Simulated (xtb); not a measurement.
# C2H5ClGeO (SMILES Cl/C=C/[O][GeH3]): GFN-FF

What is the energy change on altering one bond length of C2H5ClGeO at GFN-FF? 

Program for the calculation: xtb 6.7.1.

19 further runs of the same task are left out: 19 set aside as unsound or not needed.

## (1) The system as given

C2H5ClGeO has 10 atoms, charge 0, and is taken as a singlet. As SMILES, `Cl/C=C/[O][GeH3]`. Geometry: a GFN2-xTB relaxation, a rough one for these elements and not checked as a minimum. This is one conformer, not always the lowest.

Bond lengths: Cl1–C2 1.717 Å, C2–C3 1.326 Å, C3–O4 1.353 Å, O4–Ge5 1.769 Å, C2–H6 1.077 Å, C3–H7 1.084 Å, Ge5–H8 1.486 Å, Ge5–H9 1.502 Å, Ge5–H10 1.502 Å. Some angles: Cl1–C2–C3 121.2°, C2–C3–O4 120.7°, C3–O4–Ge5 127.2°, Cl1–C2–H6 115.3°, C3–C2–H6 123.5°, C2–C3–H7 121.1°, O4–C3–H7 118.3°, O4–Ge5–H8 99.1°, O4–Ge5–H9 108.9°, O4–Ge5–H10 109.0°.

## (2) Energy and gradient at GFN-FF

Input file struc.xyz:

```xyz
10
start
Cl    -1.865090     1.940700     2.263420
C     -1.378810     1.370370     0.718450
C     -0.430520     0.452320     0.592380
O     -0.055470     0.011100    -0.630020
Ge     1.181920    -1.199290    -0.996440
H     -1.895950     1.810870    -0.117800
H      0.064290     0.036060     1.462610
H      1.076420    -1.200520    -2.478460
H      0.799490    -2.498840    -0.347490
H      2.503720    -0.722770    -0.466640
```

The run is started by

```bash
xtb struc.xyz --grad --gff > xtb.out
```

The log of the run, shortened:

```text
* xtb version 6.7.1
[...]
         ::                     SUMMARY                     ::
         :::::::::::::::::::::::::::::::::::::::::::::::::::::
         :: total energy              -1.159798779333 Eh    ::
         :: gradient norm              0.046882469513 Eh/a0 ::
         ::.................................................::
         :: bond energy               -1.195852623485 Eh    ::
         :: angle energy               0.035458448587 Eh    ::
         :: torsion energy             0.000000016593 Eh    ::
         :: repulsion energy           0.063719737801 Eh    ::
         :: electrostat energy        -0.060728686822 Eh    ::
         :: dispersion energy         -0.004484996467 Eh    ::
         :: HB energy                 -0.000004246867 Eh    ::
         :: XB energy                  0.000000000000 Eh    ::
         :: bonded atm energy          0.002093571326 Eh    ::
         :: external energy            0.000000000000 Eh    ::
         :: add. restraining           0.000000000000 Eh    ::
         :: total charge              -0.000000000000 e     ::
[...]
molecular dipole:
                 x           y           z       tot (Debye)
 q only:        0.761      -0.759      -0.436       2.948
           -------------------------------------------------
          | TOTAL ENERGY               -1.159798779333 Eh   |
          | GRADIENT NORM               0.046882469513 Eh/α |
           -------------------------------------------------
########################################################################
[WARNING] Runtime exception occurred
-1- gfnff_setup: Could not read topology file.
########################################################################
[...]
```

Standard error:

```text
normal termination of xtb
```

Run time: 0.031 s. Hardware: 1 thread of Intel Xeon Platinum 8259CL at 2.50GHz (Skylake/Cascade Lake), shared host.

## (3) The distorted shape, same level

Input file struc.tmol:

```
$coord
     -3.793358743803      3.927667248658      4.312986184922  cl
     -2.874422723920      2.849899748000      1.393416014159  c
     -0.813564891174      0.854760920691      1.119435961706  c
     -0.104823108133      0.020975959983     -1.190565253037  o
      2.233505101218     -2.266329644002     -1.882998699622  ge
     -3.851675692009      3.682324105898     -0.186867457560  h
      0.121490492552      0.068143524054      2.763932327139  h
      2.034138995070     -2.268654007136     -4.683610610840  h
      1.510817139377     -4.722123229260     -0.656660931046  h
      4.731345092748     -1.365837351096     -0.881821798795  h
$end
```

The run is started by

```bash
xtb struc.tmol --gff --grad --parallel 1 > xtb.out
```

The log of the run, shortened:

```text
* xtb version 6.7.1
[...]
         ::                     SUMMARY                     ::
         :::::::::::::::::::::::::::::::::::::::::::::::::::::
         :: total energy              -1.133615553995 Eh    ::
         :: gradient norm              0.173210290082 Eh/a0 ::
         ::.................................................::
         :: bond energy               -1.153607947560 Eh    ::
         :: angle energy               0.035405979050 Eh    ::
         :: torsion energy             0.000000014580 Eh    ::
         :: repulsion energy           0.048028350390 Eh    ::
         :: electrostat energy        -0.060531142865 Eh    ::
         :: dispersion energy         -0.004374373151 Eh    ::
         :: HB energy                 -0.000003537140 Eh    ::
         :: XB energy                  0.000000000000 Eh    ::
         :: bonded atm energy          0.001467102701 Eh    ::
         :: external energy            0.000000000000 Eh    ::
         :: add. restraining           0.000000000000 Eh    ::
         :: total charge              -0.000000000000 e     ::
[...]
molecular dipole:
                 x           y           z       tot (Debye)
 q only:        0.775      -0.772      -0.435       2.993
           -------------------------------------------------
          | TOTAL ENERGY               -1.133615553995 Eh   |
          | GRADIENT NORM               0.173210290082 Eh/α |
           -------------------------------------------------
########################################################################
[WARNING] Runtime exception occurred
-1- gfnff_setup: Could not read topology file.
########################################################################
[...]
```

Standard error:

```text
normal termination of xtb
```

Run time: 0.031 s. Hardware: 1 thread of Intel Xeon Platinum 8259CL at 2.50GHz (Skylake/Cascade Lake), shared host.

## (4) Summary of results

Level: GFN-FF.

| quantity | value |
| --- | --- |
| first shape: steric energy (arbitrary zero) | -1.15980 Eh |
| first shape: dipole moment (from atomic charges) | 2.95 D |
| first shape: dispersion energy | -11.78 kJ/mol |
| first shape: largest force on an atom | 1.330 eV/Å |
| distorted shape: steric energy (arbitrary zero) | -1.13362 Eh |
| distorted shape: dipole moment (from atomic charges) | 2.99 D |
| distorted shape: dispersion energy | -11.48 kJ/mol |
| distorted shape: largest force on an atom | 6.164 eV/Å |
| energy change with the C2–C3 bond stretched from 1.326 to 1.525 Å | 0.712 eV |

With the C2–C3 bond stretched from 1.326 to 1.525 Å the energy rises by 0.71 eV (16.4 kcal/mol). The first shape isn't relaxed at this level, so the change isn't measured from a minimum. The largest force (first shape) is 1.33 eV/Å: the shape isn't a stationary point for this species at this level.
